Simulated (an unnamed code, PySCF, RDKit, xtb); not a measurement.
# Solving LiAlPN2H, step by step

Task: start from the formula LiAlPN2H, draw up candidate structures, narrow them down in stages, and characterise the one that lies lowest at 298.15 K.

The funnel: GFN2-xTB relaxations, single points with a density functional, relaxations at PBE0-D3(BJ)/pcseg-1, harmonic vibrations, and a last energy at a higher level. All values are calculated.

4 further runs of the same task are left out: 4 set aside as unsound or not needed.

### 1 Possible bonding patterns

A program enumerates the bonding patterns with one Lewis structure each (two rings at most, one unusual centre or charged pair), with their diastereomers. O–O, O–halogen and N–halogen bonds and N–N–N chains are not drawn. That gives 103 candidates, of which 3 could not be built in three dimensions.

c003 [Li]/[N]=[N+]1\[AlH][P-]1; c010 [Li][N@@]1[Al@@H-]2[N]=[P@@+]12; c017 [Li][Al@-]12[N]=[P@@+]1[NH]2; c020 [Li][N@@]1[N+]2=[P][Al@H-]12; c030 [Li][Al]1[n]2[nH][p@]21; c039 [Li][P@]1N=[N][AlH]1; c041 [Li][Al@H-]1[N@@]2N=[P@+]21; c059 [Li][Al@@-]12[N]=[P@+]1[NH]2; c081 [Li][N@]1[AlH][N+]1=[P-]; c110 [Li][N@]1[Al]2[NH][P@]12; c145 [Li][N@@]1[Al@@H-]2[N]=[P@+]12; c174 [Li]/[N]=[P@@]1=[N][AlH]/1; c176 [Li][Al]1[NH][N+]1=[P-]; c189 [Li][Al]1[N]=[PH]=[N]1; c192 [Li][N@@]1[Al@H-]2[N]=[P@@+]12; c195 [Li][Al@@H-]1[N@@]2N=[P@@+]21; c206 [Li][Al]1[N]=[P@@]1=N; c215 [Li][P@]12=N[N@]1[AlH]2; c220 [Li][Al@@-]12[N]=[P@@+]1[NH]2; c227 [Li][P@]1[N@@H+]2[N-][Al]21; c228 [Li][AlH][N]=P#N; c233 [Li][N@]1[AlH][P@@]1#N; c236 [Li][P@@]1[N@@H+]2[N-][Al]21; c241 [Li][P@]1[N+]2=[N][Al@@H-]21; c243 [Li][Al@@H-]1[N@]2P=[N+]21; c248 [Li][Al]1[N@@H+]2[N-][P@@]21; c269 [Li]/[N]=[N+]1/[AlH][P-]1; c284 [Li][P@@]12=N[N@]1[AlH]2; c297 [Li][N@]1[N@@H+]2[P-][Al]12; c312 [Li][N@]1[AlH][P@]1#N; c319 [Li][Al]1[n]2[nH][p@@]21; c321 [Li][P-][N+]1=[N][AlH]1; c326 [Li][Al@@H-]1[N@]2N=[P@+]21; c330 [Li][NH][Al]1[N]=[P]1; c338 [Li][Al@@-]12[N]=[N+]1[P@H]2; c347 [Li][Al@@H-]1[N@@]2N=[P@+]21; c358 [Li][Al@-]12[N]=[P@+]1[NH]2; c378 [Li][N@@+]12[AlH][N@]1[P-]2; c389 [Li][Al@-]12[NH][N+]1=[P]2; c403 [Li][N@]1[N@]2[P@H][Al]12; and 60 more.

Candidates are built by distance geometry, with a force field where one applies, in up to four conformers (letters a to d). 6 starts with atoms placed at random are added, to find patterns that the rules miss.

### 2 Search with GFN2-xTB

All 109 starts are relaxed the same way. One of them, c648a (enumerated, embedded by distance geometry and UFF), in full:

Input file start.xyz:

```xyz
6
c648a
Al     1.201435     0.806027    -3.130164
Li    -2.018607     1.441769     0.326181
N     -0.200775    -0.072807    -2.367756
N      0.600514     2.097976    -1.964495
P     -0.290741     0.991508    -1.187540
H      2.121140     0.606474    -4.421720
```

Started as:

```
$ xtb start.xyz --gfn 2 --opt
```

Output (excerpt; [...] marks lines left out):

```text
* xtb version 6.7.1
[...]
          :  # basis functions                  33          :
[...]
          :  # electrons                        20          :
[...]
          :  Hamiltonian                  GFN2-xTB          :
[...]
          :  net charge                          0          :
          :  unpaired electrons                  0          :
[...]
   *** convergence criteria satisfied after 45 iterations ***
[...]
   *** GEOMETRY OPTIMIZATION CONVERGED AFTER 30 ITERATIONS ***
[...]
   *** convergence criteria satisfied after 3 iterations ***
[...]
         ::                     SUMMARY                     ::
         :::::::::::::::::::::::::::::::::::::::::::::::::::::
         :: total energy             -10.244622314421 Eh    ::
         :: gradient norm              0.000770074215 Eh/a0 ::
         :: HOMO-LUMO gap              2.295308572980 eV    ::
         ::.................................................::
         :: SCC energy               -10.325017627167 Eh    ::
         :: -> isotropic ES            0.092278646944 Eh    ::
         :: -> anisotropic ES          0.006700339768 Eh    ::
         :: -> anisotropic XC         -0.000603415143 Eh    ::
         :: -> dispersion             -0.004548193360 Eh    ::
         :: repulsion energy           0.080395312745 Eh    ::
         :: add. restraining           0.000000000000 Eh    ::
         :: total charge               0.000000000000 e     ::
         :::::::::::::::::::::::::::::::::::::::::::::::::::::
[...]
        10        2.0000           -0.3284128              -8.9366 (HOMO)
        11                         -0.2440617              -6.6413 (LUMO)
[...]
     #   Z          covCN         q      C6AA      α(0)
     1  13 Al       3.366     0.420    92.235    19.570
     2   3 Li       1.534     0.551    33.192    17.426
     3   7 N        1.642    -0.333    29.185     7.966
     4   7 N        2.349    -0.551    35.191     8.808
     5  15 P        3.397     0.103   155.730    22.417
     6   1 H        0.885    -0.190    10.144     4.985
[...]
     #   Z sym  total        # sym  WBO       # sym  WBO       # sym  WBO
 ---------------------------------------------------------------------------
     1  13 Al   3.383 --     3 N    1.168     4 N    1.072     6 H    0.862
                             5 P    0.243
     2   3 Li   0.808 --     4 N    0.513     5 P    0.179
     3   7 N    3.266 --     5 P    1.782     1 Al   1.168     4 N    0.191
     4   7 N    3.256 --     5 P    1.446     1 Al   1.072     2 Li   0.513
                             3 N    0.191
     5  15 P    3.666 --     3 N    1.782     4 N    1.446     1 Al   0.243
                             2 Li   0.179
     6   1 H    0.964 --     1 Al   0.862
 ---------------------------------------------------------------------------
[...]
molecular dipole:
                 x           y           z       tot (Debye)
 q only:       -1.112       1.519       1.626
   full:       -1.176       1.924       1.797       7.328
molecular quadrupole (traceless):
[...]
          | TOTAL ENERGY              -10.244622314421 Eh   |
          | GRADIENT NORM               0.000770074215 Eh/α |
          | HOMO-LUMO GAP               2.295308572980 eV   |
           -------------------------------------------------
[...]
```

### 3 What the search left

109 of the 109 relaxations converged; 56 ended on a minimum already found. 53 distinct structures remain, the lowest 22 here:

```tsv
label	start	SMILES after	spin	energy (kcal/mol)	note
c648a	drawn	[Li]1[N]2[AlH]3[N][P]123 ‡	singlet	0.0	bonds changed
c110a	drawn and random	[Li][N]1[Al][NH][P]1 ‡	singlet	12.8	bonds changed
c059a	drawn	[Li][Al@@-]12[N]=[P+]1[NH]2	singlet	20.1	
c206a	drawn	[NH][P]1[Li][N]1[Al] ‡	singlet	27.8	bonds changed
c925a	drawn	[Li]1[N]2[AlH][P][N]12 ‡	singlet	28.3	bonds changed
c811a	drawn	[LiH][P][N][N][Al] ‡	singlet	29.6	bonds changed
c174a	drawn	[AlH][N]1[Li]2[N][P]21 ‡	singlet	33.2	bonds changed
c905b	drawn	[Li][AlH][N]=[N+]=[P-]	singlet	34.7	
c321a	drawn	[Li]1[AlH][N][N][P]1 ‡	singlet	35.8	bonds changed
c003a	drawn	[Li][N]1[N][P][AlH]1 ‡	singlet	40.6	bonds changed
c586a	drawn	[Li]1[N]23[Al][N]12[PH]3 ‡	singlet	40.8	bonds changed
c208	random	[LiH][N]1[N][Al][P]1 ‡	singlet	40.8	
c889a	drawn	[Li]1[N]23[Al][N]12[PH]3 ‡	singlet	40.8	bonds changed
c681a	drawn	[Li]1[N]23[Al][N]12[PH]3 ‡	singlet	41.3	bonds changed
c806	random	[Al][NH][P]1[Li][N]1 ‡	singlet	41.8	
c634a	drawn	[Li]1[Al]2[N]3[N]2[PH]13 ‡	singlet	44.0	bonds changed
c330a	drawn and random	[Li]1[N][P][Al][NH]1 ‡	singlet	45.7	bonds changed
c558a	drawn	[Li]1[N]23[AlH]4[P]2[N]143 ‡	singlet	48.5	bonds changed
c674a	drawn	[Li]1[N]23[AlH]4[P]2[N]143 ‡	singlet	49.1	bonds changed
c081a	drawn	[Li]1[P][N]2[AlH][N]12 ‡	singlet	49.2	bonds changed
c403a	drawn	[Al][N]1[Li][PH][N]1 ‡	singlet	50.3	bonds changed
c843a	drawn	[Li]1[N]2[P]3[AlH][N]123 ‡	singlet	50.9	bonds changed
```

‡ marks the bonded skeleton alone, with all bonds drawn single: no Lewis structure was assigned that passes a check against the bond lengths.

### 4 Single points on the low minima

A choice of the minima (the low ones first, few conformers of a pattern, up to a cap) and the lowest that fell apart get a single point at r2SCAN-D4/def2-SVP on the tight-binding geometry, and one at HF/STO-3G for comparison. The lowest singlets are also tried as triplets at the same geometry (label ending in t). The first, c648a:

Input file input.yaml:

```yaml
crystal:
  periodic: [false, false, false]
  atoms:
    - {symbol: Al, position_ang: [0.949940, 0.819981, -2.972192]}
    - {symbol: Li, position_ang: [-0.948596, 2.532651, -0.406934]}
    - {symbol: "N", position_ang: [0.100036, -0.722406, -2.380231]}
    - {symbol: "N", position_ang: [-0.014614, 1.728123, -1.659765]}
    - {symbol: P, position_ang: [-0.637397, 0.215941, -1.319630]}
    - {symbol: H, position_ang: [1.963597, 1.296657, -4.006742]}
basis:
  gaussian: {orbitals: def2-SVP}
hamiltonian: {xc: {name: r2SCAN}, dispersion: d4}
scf: {lower_state_search: off}
```

Started as:

```
$ dft run input.yaml --threads 2 --pin off --max-ram 4350MiB --events-out events.jsonl --progress --plain --runs-dir runs
```

Output (excerpt; [...] marks lines left out):

```text
Warning: RAYON_NUM_THREADS=2 ignored (pool sized by the plan → 2); use --threads N
Functional definition: r2SCAN
  name "r2SCAN"
[...]
938 factors; their error is unknown
[...]
mean field -19076.62726776 eV, -701.0531214879 hartree, gradient 2.1e-6 eV, S^2 0.000000; 0 other end points of the search recorded, 0 dependent functions left out
reference -19076.62729265 eV, -701.0531224025 hartree; 23, 23 occupied and 55, 55 virtual orbitals, 938 factors
Total energy: -19076.66638219 eV, -701.0545589168 hartree
Checks for a lower state left out: stability, starts, cluster_reference, orbital_swaps, neighbouring_geometries, increment
```

It took 1.2 s on 2 threads of Intel Xeon at 2.60GHz (Ice Lake), shared host.

Relative energies in kcal/mol, each column from its lowest structure that stays in one piece:

```tsv
label	SMILES	spin	GFN2-xTB	HF/STO-3G	r2SCAN-D4/def2-SVP
c110a	[Li][N]1[Al][NH][P]1 ‡	singlet	12.8	0.0	0.0
c648a	[Li]1[N]2[AlH]3[N][P]123 ‡	singlet	0.0	16.5	9.1
c206a	[NH][P]1[Li][N]1[Al] ‡	singlet	27.8	37.3	14.4
c110at	[Li][N]1[Al][NH][P]1 ‡	triplet	–	–	23.1
c059a	[Li][Al@@-]12[N]=[P+]1[NH]2	singlet	20.1	15.2	24.6
c925a	[Li]1[N]2[AlH][P][N]12 ‡	singlet	28.3	24.8	42.3
c206at	[NH][P]1[Li][N]1[Al] ‡	triplet	–	–	60.8
c648at	[Li]1[N]2[AlH]3[N][P]123 ‡	triplet	–	–	65.4
c811a	[LiH][P][N][N][Al] ‡	singlet	29.6	63.4	81.3
```

‡ marks the bonded skeleton alone, with all bonds drawn single: no Lewis structure was assigned that passes a check against the bond lengths.

### 5 Third filter: density-functional geometries

3 candidates are relaxed at PBE0-D3(BJ)/pcseg-1 (chosen among the lowest in one piece). The first, c110a:

Input file input.yaml:

```yaml
crystal:
  periodic: [false, false, false]
  atoms:
    - {symbol: Al, position_ang: [-0.821150, 0.324846, -2.250852]}
    - {symbol: Li, position_ang: [-0.958803, 0.476607, 0.215664]}
    - {symbol: "N", position_ang: [0.349444, 1.131851, -0.931020]}
    - {symbol: N, position_ang: [0.520817, 1.057515, -3.396841]}
    - {symbol: P, position_ang: [1.331138, 1.660026, -2.035931]}
    - {symbol: H, position_ang: [0.925934, 1.241732, -4.307527]}
basis:
  gaussian:
    orbitals: pcseg-1.json
hamiltonian:
  xc: pbe0
  dispersion: d3bj
scf:
  lower_state_search: off
relax:
  f_tol: 0.003
```

The basis set pcseg-1 is read from a file made from the Basis Set Exchange's data (not shown).

Started as:

```
$ dft run input.yaml --threads 2 --pin off --max-ram 4350MiB --events-out events.jsonl --progress --plain --runs-dir runs
```

Output (excerpt; [...] marks lines left out):

```text
Warning: RAYON_NUM_THREADS=2 ignored (pool sized by the plan → 2); use --threads N
[...]
Functional definition: PBE0
  name "PBE0"
[...]
863 factors; integrals over basis functions are off by at most 3.1e-4 eV
[...]
mean field -19075.69081949 eV, -701.0187076487 hartree, gradient 6.7e-6 eV, S^2 0.000000; 0 other end points of the search recorded, 0 dependent functions left out
[...]
reference -19075.69085500 eV, -701.0187089535 hartree; 23, 23 occupied and 55, 55 virtual orbitals, 863 factors
relax step   1: F+E_penalty+E_count = -19075.84429384 eV  Δ(F+E_penalty+E_count) = +0.000e0 eV  max|allowed force component| = 1.128e0 eV/Å  Δτ_max = 0.0000 Å  (16 SCF iters, accepted)
[...]
relax step   4: F+E_penalty+E_count = -19075.96604965 eV  Δ(F+E_penalty+E_count) = -7.345e-3 eV  max|allowed force component| = 1.034e-1 eV/Å  Δτ_max = 0.0535 Å  (27 SCF iters, accepted)
[...]
relax step  14: F+E_penalty+E_count = -19075.96829026 eV  Δ(F+E_penalty+E_count) = -2.126e-6 eV  max|allowed force component| = 1.414e-3 eV/Å  Δτ_max = 0.0004 Å  (16 SCF iters, accepted)
Total energy: -19075.96832463 eV, -701.0289057745 hartree
Atom 0 at    -0.912289     0.317482    -2.398480 Å, force    -0.000013     0.000239     0.000222 eV/Å
Atom 1 at    -0.845908     0.539146     0.333632 Å, force    -0.000058    -0.000128     0.000275 eV/Å
Atom 2 at     0.286476     1.054596    -0.938455 Å, force    -0.000966    -0.000637     0.001414 eV/Å
Atom 3 at     0.611828     1.030112    -3.380885 Å, force    -0.000005    -0.000400    -0.001124 eV/Å
Atom 4 at     1.268996     1.695567    -2.007883 Å, force     0.000836     0.000862    -0.000533 eV/Å
Atom 5 at     0.938276     1.255674    -4.314436 Å, force     0.000207     0.000063    -0.000254 eV/Å
Dipole moment:    -0.064815    -0.006669     0.757208 e Å
Checks for a lower state left out: stability, starts, cluster_reference, orbital_swaps, neighbouring_geometries, increment
```

Run time: 21 s. Hardware: 2 threads of Intel Xeon at 2.60GHz (Ice Lake), shared host.

Energy change by step (eV): 0.0000, -0.0588, -0.1144, -0.1218, -0.1229, -0.1231, -0.1232, -0.1235, -0.1168, -0.1238, -0.1240, -0.1240, -0.1240, -0.1240.

After the run. Bond lengths: Al1–N3 2.028 Å, Li2–N3 1.779 Å, Al1–N4 1.948 Å, N3–P5 1.587 Å, N4–P5 1.661 Å, N4–H6 1.014 Å. Angles: Al1–N3–Li2 91.9°, Al1–N3–P5 91.6°, Li2–N3–P5 173.0°, N3–Al1–N4 76.6°, Al1–N4–P5 92.2°, N3–P5–N4 98.6°, Al1–N4–H6 142.9°, P5–N4–H6 123.0°.

### 6 Ranking at PBE0-D3(BJ)/pcseg-1

```tsv
label	spin	r2SCAN-D4/def2-SVP (kcal/mol)	PBE0-D3(BJ)/pcseg-1, relaxed (kcal/mol)	time	note
c206a	singlet	14.4	0.0	42 s	same minimum as c110a
c110a	singlet	0.0	0.0	21 s	
c648a	singlet	9.1	10.4	19 s	rearranged to [Li][N]1[AlH]2[N][P]12 ‡
```

‡ marks the bonded skeleton alone, with all bonds drawn single: no Lewis structure was assigned that passes a check against the bond lengths.

c206a: Bond lengths: Al1–N3 2.028 Å, Li2–N3 1.779 Å, Al1–N4 1.949 Å, N3–P5 1.588 Å, N4–P5 1.661 Å, N4–H6 1.014 Å. Angles: Al1–N3–Li2 92.0°, Al1–N3–P5 91.6°, Li2–N3–P5 172.9°, N3–Al1–N4 76.6°, Al1–N4–P5 92.2°, N3–P5–N4 98.6°, Al1–N4–H6 142.9°, P5–N4–H6 123.0°.

c110a: Bond lengths: Al1–N3 2.028 Å, Li2–N3 1.779 Å, Al1–N4 1.948 Å, N3–P5 1.587 Å, N4–P5 1.661 Å, N4–H6 1.014 Å. Angles: Al1–N3–Li2 91.9°, Al1–N3–P5 91.6°, Li2–N3–P5 173.0°, N3–Al1–N4 76.6°, Al1–N4–P5 92.2°, N3–P5–N4 98.6°, Al1–N4–H6 142.9°, P5–N4–H6 123.0°.

c648a: Bond lengths: Al1–N3 1.847 Å, Al1–N4 1.858 Å, Li2–N4 1.783 Å, Al1–P5 2.342 Å, N3–P5 1.604 Å, N4–P5 1.693 Å, Al1–H6 1.590 Å. Some angles: Al1–N3–P5 85.2°, N3–Al1–N4 88.8°, N3–Al1–P5 43.0°, N4–Al1–P5 45.8°, Al1–N4–Li2 148.7°, Al1–N4–P5 82.4°, Li2–N4–P5 128.9°, Al1–P5–N3 51.8°, Al1–P5–N4 51.8°, N3–P5–N4 103.6°.

### 7 Harmonic analysis of the finalists

The lowest few in one piece go on as finalists. Harmonic vibrations at PBE0-D3(BJ)/pcseg-1 test each finalist and give the zero-point energy and the thermal terms. The first, c110a:

Input file input.yaml:

```yaml
crystal:
  periodic: [false, false, false]
  atoms:
    - symbol: Al
      position_ang: [-0.912289, 0.317482, -2.398480]
    - symbol: Li
      position_ang: [-0.845908, 0.539146, 0.333632]
    - symbol: "N"
      position_ang: [0.286476, 1.054596, -0.938455]
    - symbol: N
      position_ang: [0.611828, 1.030112, -3.380885]
    - symbol: P
      position_ang: [1.268996, 1.695567, -2.007883]
    - symbol: H
      position_ang: [0.938276, 1.255674, -4.314436]
basis:
  gaussian: {orbitals: pcseg-1.json}
hamiltonian: {xc: pbe0, dispersion: d3bj}
scf: {lower_state_search: off}
phonons: {}
```

The basis set pcseg-1 is read from a file made from the Basis Set Exchange's data (not shown).

Started as:

```
$ dft run input.yaml --threads 2 --pin off --max-ram 4350MiB --events-out events.jsonl --progress --plain --runs-dir runs
```

Output (excerpt; [...] marks lines left out):

```text
Warning: RAYON_NUM_THREADS=2 ignored (pool sized by the plan → 2); use --threads N
Functional definition: PBE0
  name "PBE0"
[...]
862 factors; integrals over basis functions are off by at most 3.0e-4 eV
[...]
mean field -19075.81513439 eV, -701.0232761369 hartree, gradient 1.1e-6 eV, S^2 0.000000; 0 other end points of the search recorded, 0 dependent functions left out
[...]
reference -19075.81516876 eV, -701.0232773999 hartree; 23, 23 occupied and 55, 55 virtual orbitals, 862 factors
[...]
862 factors; integrals over basis functions are off by at most 3.0e-4 eV
mean field -19075.81509293 eV, -701.0232746134 hartree, gradient 9.2e-7 eV, S^2 0.000000; 0 other end points of the search recorded, 0 dependent functions left out
[...]
reference -19075.81512730 eV, -701.0232758765 hartree; 23, 23 occupied and 55, 55 virtual orbitals, 862 factors
[...]
862 factors; integrals over basis functions are off by at most 3.0e-4 eV
[...]
reference -19075.81505799 eV, -701.0232733294 hartree; 23, 23 occupied and 55, 55 virtual orbitals, 862 factors
Total energy: -19075.96832244 eV, -701.0289056940 hartree
Atom 0 at    -0.912289     0.317482    -2.398480 Å, force    -0.000015     0.000245     0.000223 eV/Å
Atom 1 at    -0.845908     0.539146     0.333632 Å, force    -0.000058    -0.000128     0.000274 eV/Å
Atom 2 at     0.286476     1.054596    -0.938455 Å, force    -0.000968    -0.000647     0.001430 eV/Å
Atom 3 at     0.611828     1.030112    -3.380885 Å, force    -0.000010    -0.000415    -0.001149 eV/Å
Atom 4 at     1.268996     1.695567    -2.007883 Å, force     0.000842     0.000881    -0.000519 eV/Å
Atom 5 at     0.938276     1.255674    -4.314436 Å, force     0.000209     0.000063    -0.000260 eV/Å
Dipole moment:    -0.064815    -0.006669     0.757207 e Å
Vibrations: 87.59 145.07 149.17 356.76 443.90 567.27 614.62 645.01 884.81 1006.47 1163.19 3620.57 cm⁻¹, zero-point energy 0.600357 eV
Checks for a lower state left out: stability, starts, cluster_reference, orbital_swaps, neighbouring_geometries, increment
```

Wall time 41 s (2 threads of Intel Xeon at 2.60GHz (Ice Lake), shared host).

### 8 Zero-point energy and free-energy terms

At 298.15 K and 1 atm, ideal gas, rigid rotor and harmonic oscillator:

```tsv
label	SMILES	spin	point group	lowest mode (cm⁻¹)	zero-point (kcal/mol)	G − E (kcal/mol)
c110a	[Li][N]1[Al][NH][P]1 ‡	singlet	C1	88	13.8	-5.5
c648a	[Li][N]1[AlH]2[N][P]12 ‡	singlet	Cs	114	11.3	-7.3
```

Chiral structures get −RT ln 2 for their mirror image.

‡ marks the bonded skeleton alone, with all bonds drawn single: no Lewis structure was assigned that passes a check against the bond lengths.

### 9 Energies at the top level

Single points at CCSD(T)/def2-TZVP on the refined geometries decide the order.

c110a, CCSD(T)/def2-TZVP:

Input file input.yaml:

```yaml
basis:
  gaussian:
    orbitals: def2-TZVP
crystal:
  periodic: [false, false, false]
  atoms:
    - {symbol: Al, position_ang: [-0.912289, 0.317482, -2.398480]}
    - {symbol: Li, position_ang: [-0.845908, 0.539146, 0.333632]}
    - {symbol: N, position_ang: [0.286476, 1.054596, -0.938455]}
    - {symbol: N, position_ang: [0.611828, 1.030112, -3.380885]}
    - {symbol: P, position_ang: [1.268996, 1.695567, -2.007883]}
    - {symbol: H, position_ang: [0.938276, 1.255674, -4.314436]}
correlation:
  method: ccsd_t
  frozen_orbitals: {H: 0, Al: 5, P: 5, Li: 0, "N": 1}
```

Started as:

```
$ dft run input.yaml --threads 2 --pin off --max-ram 4350MiB --events-out events.jsonl --progress --plain --runs-dir runs
```

Output (excerpt; [...] marks lines left out):

```text
Warning: RAYON_NUM_THREADS=2 ignored (pool sized by the plan → 2); use --threads N
Functional definition: HF
  name "HF"
[...]
1044 factors; integrals over basis functions are off by at most 1.1e-3 eV
[...]
mean field -19040.03134297 eV, -699.7082460574 hartree, gradient 3.1e-6 eV, S^2 0.000000; 1 other end points of the search recorded, 0 dependent functions left out; unrestricted orbitals would lower it
12 core orbitals not correlated: weight in the atoms' cores, before any rotation towards them, 1.000 or more for the frozen orbitals, at most 0.000 for the correlated occupied ones
reference -19040.03134297 eV, -699.7082460574 hartree; 11, 11 occupied and 133, 133 virtual orbitals, 1044 factors
second order -17.68082791 eV of doubles, -0.00000000 eV of singles
cycle   1  -17.51042645 eV  change    1.7e-1 eV  update   1.3e-1
[...]
cycle  13  -18.22122786 eV  change   -2.6e-6 eV  update   1.0e-5
perturbative correction -0.95321785 eV, -0.0350301099 hartree
Total energy: -19059.20578868 eV, -700.4128939403 hartree
```

Wall time 15 s (2 threads of Intel Xeon at 2.60GHz (Ice Lake), shared host); peak memory 1.1 GiB.

### 10 c648a at CCSD(T)/def2-TZVP

Input file input.yaml:

```yaml
basis:
  gaussian:
    orbitals: def2-TZVP
crystal:
  periodic: [false, false, false]
  atoms:
    - {symbol: Al, position_ang: [0.870875, 0.831632, -2.881397]}
    - {symbol: Li, position_ang: [-0.707873, 2.954329, -0.580740]}
    - {symbol: N, position_ang: [0.183539, -0.839343, -2.498397]}
    - {symbol: N, position_ang: [-0.180364, 1.532928, -1.519501]}
    - {symbol: P, position_ang: [-0.658372, -0.083240, -1.361390]}
    - {symbol: H, position_ang: [1.905161, 1.474640, -3.904069]}
correlation:
  method: ccsd_t
  frozen_orbitals: {H: 0, Al: 5, P: 5, Li: 0, "N": 1}
```

Started as:

```
$ dft run input.yaml --threads 2 --pin off --max-ram 4350MiB --events-out events.jsonl --progress --plain --runs-dir runs
```

Output (excerpt; [...] marks lines left out):

```text
Warning: RAYON_NUM_THREADS=2 ignored (pool sized by the plan → 2); use --threads N
Functional definition: HF
  name "HF"
[...]
1039 factors; integrals over basis functions are off by at most 6.8e-4 eV
[...]
mean field -19039.65908960 eV, -699.6945659984 hartree, gradient 2.6e-6 eV, S^2 0.000000; 0 other end points of the search recorded, 0 dependent functions left out
12 core orbitals not correlated: weight in the atoms' cores, before any rotation towards them, 1.000 or more for the frozen orbitals, at most 0.000 for the correlated occupied ones
reference -19039.65908960 eV, -699.6945659984 hartree; 11, 11 occupied and 133, 133 virtual orbitals, 1039 factors
second order -17.95933102 eV of doubles, -0.00000000 eV of singles
cycle   1  -17.51871299 eV  change    4.4e-1 eV  update   1.4e-1
[...]
cycle  12  -18.26924092 eV  change   -2.4e-5 eV  update   1.4e-5
perturbative correction -1.00181300 eV, -0.0368159486 hartree
Total energy: -19058.93014352 eV, -700.4027641675 hartree
```

Wall time 14 s (2 threads of Intel Xeon at 2.60GHz (Ice Lake), shared host); peak memory 1.1 GiB.

For c110a the log finds that unrestricted Hartree-Fock orbitals lie lower, a sign to watch the closed-shell reference there.

[end of part 1 of 2]
